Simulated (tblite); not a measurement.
# IPEA1-xTB run of CH5ClFSi2 (SMILES F[SiH]C[SiH2]Cl)

Aim: the solvation energy at fixed shape (GBSA, thf) of CH5ClFSi2 at IPEA1-xTB, from 2 runs. 

The results are computed with tblite 0.8.0.

5 further runs of the same task are left out: 2 that didn't finish, 3 set aside as unsound or not needed.

## Step 1: The structure to begin with

The species is CH5ClFSi2 (10 atoms), meant as a doublet with charge 0. SMILES: `F[SiH]C[SiH2]Cl`. The coordinates come from a GFN2-xTB relaxation. This is one conformer, not always the lowest.

Bond lengths: F1–Si2 1.633 Å, Si2–C3 1.895 Å, C3–Si4 1.897 Å, Si4–Cl5 2.017 Å, Si2–H6 1.453 Å, C3–H7 1.093 Å, C3–H8 1.091 Å, Si4–H9 1.461 Å, Si4–H10 1.461 Å. Some angles: F1–Si2–C3 106.3°, Si2–C3–Si4 113.5°, C3–Si4–Cl5 109.6°, F1–Si2–H6 102.1°, C3–Si2–H6 117.0°, Si2–C3–H7 107.6°, Si2–C3–H8 110.0°, Si4–C3–H7 109.9°, Si4–C3–H8 109.5°, C3–Si4–H9 109.9°.

## Step 2: A calculation of the kind “dissociation” at IPEA1-xTB

geom.xyz reads:

```xyz
10

F     -2.138200    -2.157370     0.435280
Si    -1.444180    -1.010670    -0.497220
C     -0.265210    -0.048920     0.632360
Si     0.976860     1.029590    -0.312380
Cl     2.233440     1.914920     0.993760
H     -0.842850    -1.802960    -1.556890
H      0.268040    -0.776110     1.250720
H     -0.834950     0.572120     1.325320
H      0.268360     2.070000    -1.053160
H      1.778700     0.209390    -1.217790
```

run.py reads:

```python
import json
import numpy as np
from tblite.interface import Calculator
from tblite.interface import symbols_to_numbers

symbols = list(map(str, np.loadtxt("geom.xyz", skiprows=2, usecols=0, dtype=str, ndmin=1)))
numbers = np.array(symbols_to_numbers(symbols))
positions = np.loadtxt("geom.xyz", skiprows=2, usecols=(1, 2, 3), ndmin=2) / 0.52917721

def run(atoms, charge, uhf):
    calc = Calculator("IPEA1-xTB", numbers[atoms], positions[atoms], charge=charge, uhf=uhf)
    calc.set("verbosity", 0)
    return calc.singlepoint()

sp = run(list(range(len(numbers))), 0, 1)
a, b = [0, 1, 2, 3, 4, 5, 6, 8, 9], [7]  # atoms on either side of the bond
channels = [[0, 0, 0, 1], [1, 1, -1, 0]]  # charge and unpaired electrons of a, then of b
print(f"whole molecule: E = {sp.get('energy'):.8f} Eh")
print("fragment a:", " ".join(symbols[i] for i in a), "  fragment b:", " ".join(symbols[i] for i in b))
de = []
for qa, na, qb, nb in channels:
    ea, eb = run(a, qa, na).get("energy"), run(b, qb, nb).get("energy")
    de.append(float(ea + eb - sp.get("energy")))
    print(f"a({qa:+d}, {na}) + b({qb:+d}, {nb}): E(a) = {ea:.6f}, E(b) = {eb:.6f} Eh, snapping energy {de[-1] * 27.211386:.3f} eV")
out = {k: np.asarray(sp.get(k)).tolist() for k in ("energy", "gradient", "charges", "dipole", "orbital-energies", "orbital-occupations")}
out.update(symbols=symbols, positions=(positions * 0.529177210903).tolist(), snap=de)
json.dump(out, open("results.json", "w"))
```

The run is started by

```console
$ python run.py
```

The program printed:

```text
whole molecule: E = -18.88967916 Eh
fragment a: F Si C Si Cl H H H H   fragment b: H
a(+0, 0) + b(+0, 1): E(a) = -18.270956, E(b) = -0.386674 Eh, snapping energy 6.314 eV
a(+1, 1) + b(-1, 0): E(a) = -17.810732, E(b) = -0.620929 Eh, snapping energy 12.463 eV
```

Wall time 0.7 s (1 thread of Intel Xeon at 2.50GHz (Skylake/Cascade Lake), shared host); peak memory 0.069 GiB.

## Step 3: A calculation of the kind “dissociation” at IPEA1-xTB (GBSA thf)

input.xyz reads:

```xyz
10
start geometry
F     -2.138200    -2.157370     0.435280
Si    -1.444180    -1.010670    -0.497220
C     -0.265210    -0.048920     0.632360
Si     0.976860     1.029590    -0.312380
Cl     2.233440     1.914920     0.993760
H     -0.842850    -1.802960    -1.556890
H      0.268040    -0.776110     1.250720
H     -0.834950     0.572120     1.325320
H      0.268360     2.070000    -1.053160
H      1.778700     0.209390    -1.217790
```

xtb_job.py reads:

```python
import json
import numpy as np
from tblite.interface import Calculator
from tblite.interface import symbols_to_numbers

symbols = list(map(str, np.loadtxt("input.xyz", skiprows=2, usecols=0, dtype=str, ndmin=1)))
numbers = np.array(symbols_to_numbers(symbols))
positions = np.loadtxt("input.xyz", skiprows=2, usecols=(1, 2, 3), ndmin=2) / 0.5291772

def run(atoms, charge, uhf):
    tb = Calculator("IPEA1-xTB", numbers[atoms], positions[atoms], charge=charge, uhf=uhf)
    tb.set("verbosity", 0)
    tb.add("gbsa-solvation", "thf")
    return tb.singlepoint()

sp = run(list(range(len(numbers))), 0, 1)
a, b = [0, 1, 2, 3, 4, 5, 6, 7, 8], [9]  # atoms on either side of the bond
channels = [[0, 0, 0, 1], [1, 1, -1, 0]]  # charge and unpaired electrons of a, then of b
print(f"whole molecule: E = {sp.get('energy'):.8f} Eh")
print("fragment a:", " ".join(symbols[i] for i in a), "  fragment b:", " ".join(symbols[i] for i in b))
de = []
for qa, na, qb, nb in channels:
    ea, eb = run(a, qa, na).get("energy"), run(b, qb, nb).get("energy")
    de.append(float(ea + eb - sp.get("energy")))
    print(f"a({qa:+d}, {na}) + b({qb:+d}, {nb}): E(a) = {ea:.6f}, E(b) = {eb:.6f} Eh, snapping energy {de[-1] * 627.5095:.3f} kcal/mol")
out = {k: np.asarray(sp.get(k)).tolist() for k in ("energy", "gradient", "charges", "dipole", "orbital-energies", "orbital-occupations")}
out.update(symbols=symbols, positions=(positions * 0.529177210903).tolist(), snap=de)
json.dump(out, open("results.json", "w"))
```

The run is started by

```console
$ python xtb_job.py
```

The program printed:

```text
whole molecule: E = -18.89496054 Eh
fragment a: F Si C Si Cl H H H H   fragment b: H
a(+0, 0) + b(+0, 1): E(a) = -18.238545, E(b) = -0.385553 Eh, snapping energy 169.969 kcal/mol
a(+1, 1) + b(-1, 0): E(a) = -17.906402, E(b) = -0.781374 Eh, snapping energy 130.010 kcal/mol
```

Wall time 0.61 s (1 thread of Intel Xeon at 2.50GHz (Skylake/Cascade Lake), shared host); peak memory 0.069 GiB.

## Step 4: Results

At IPEA1-xTB:

```
                                        quantity         value
                         gas phase: total energy  -18.88968 Eh
                        gas phase: dipole moment        0.97 D
gas phase: HOMO energy (as the program lists it)      -8.90 eV
gas phase: LUMO energy (as the program lists it)      -5.95 eV
             gas phase: largest force on an atom    1.239 eV/Å
                         GBSA, thf: total energy  -18.89496 Eh
                        GBSA, thf: dipole moment        1.01 D
GBSA, thf: HOMO energy (as the program lists it)      -8.87 eV
GBSA, thf: LUMO energy (as the program lists it)      -5.87 eV
             GBSA, thf: largest force on an atom    1.048 eV/Å
energy change from gas to solvent at fixed shape     -0.144 eV
```

What this shows: The solvent model (GBSA, thf) lowers the energy by 0.14 eV (−13.9 kJ/mol) at the same shape. The largest force (GBSA, thf) is 1.05 eV/Å: the shape isn't a stationary point for this species at this level. The largest force (gas phase) is 1.24 eV/Å: the shape isn't a stationary point for this species at this level. Mulliken charges (gas phase) run from -0.21 on F1 to +0.25 on Si2.
